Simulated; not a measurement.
Predict the output of the script below (unnamed code through its Python package).

Script `ch4bnsn.py`:
```python
"""Rigid torsion scan of CH4BNSn."""

import dft as az
from ase import Atoms

atoms = Atoms(["B", "Sn", "C", "N", "H", "H", "H", "H"], positions=[
    (-0.9591, 1.2482, -0.2522),
    (-0.1384, -0.7395, -0.0806),
    (1.8161, -0.5789, 0.5561),
    (3.0195, -0.4831, 0.9255),
    (-1.4074, 1.6629, -1.3263),
    (-1.0672, 2.0135, 0.6806),
    (-0.1517, -1.5316, -1.6338),
    (-1.0196, -1.6485, 1.075),
])

# start the scan from a relaxed geometry
first = (
    az.Crystal.molecule_from_ase(atoms).calculation()
    .basis(gaussian="def2-SVP")
    .functional("pbe")
    .relax(force_tolerance=0.02, max_steps=80)
)
atoms.positions = first.run(threads=1, pin="off").report["positions_ang"]

start = atoms.get_dihedral(2, 1, 0, 4)
energies = {}
for turn in range(0, 360, 40):
    turned = atoms.copy()
    turned.set_dihedral(2, 1, 0, 4, start + turn, indices=[0, 4, 5])
    calculation = az.Crystal.molecule_from_ase(turned).calculation()
    calculation = calculation.basis(gaussian="def2-SVP")
    calculation = calculation.functional("pbe")
    energies[round((start + turn) % 360)] = calculation.run(threads=1, pin="off").report["free_energy_ev"]
floor = min(energies.values())
print("dihedral C2-Sn1-B0-H4 (deg)   E - E(min) (kcal/mol)")
for angle, e in sorted(energies.items()):
    print(f"{angle:8d} {23.060548 * (e - floor):14.3f}  " + "#" * int(30 * (e - floor) / max(max(energies.values()) - floor, 1e-9)))
```

```console
$ python ch4bnsn.py
dihedral C2-Sn1-B0-H4 (deg)   E - E(min) (kcal/mol)
      18          0.162  ###
      58          0.963  ######################
      98          1.278  ##############################
     138          0.544  ############
     178          0.000
     218          0.505  ###########
     258          1.264  #############################
     298          0.997  #######################
     338          0.187  ####
```

What to keep in mind:
- The settings weren't tested for convergence.
- The scan is rigid and the energies are electronic, in a modest basis. With rigid groups the curve can differ much from the relaxed path, the start wasn't checked as a minimum of this torsion, and equivalent turns needn't return to the same energy.
- def2 sets replace the cores of elements past krypton by effective core potentials.
- Hardware and time: 67 s on 1 thread of Arm Neoverse V1, on a shared host, peak memory 0.22 GiB.
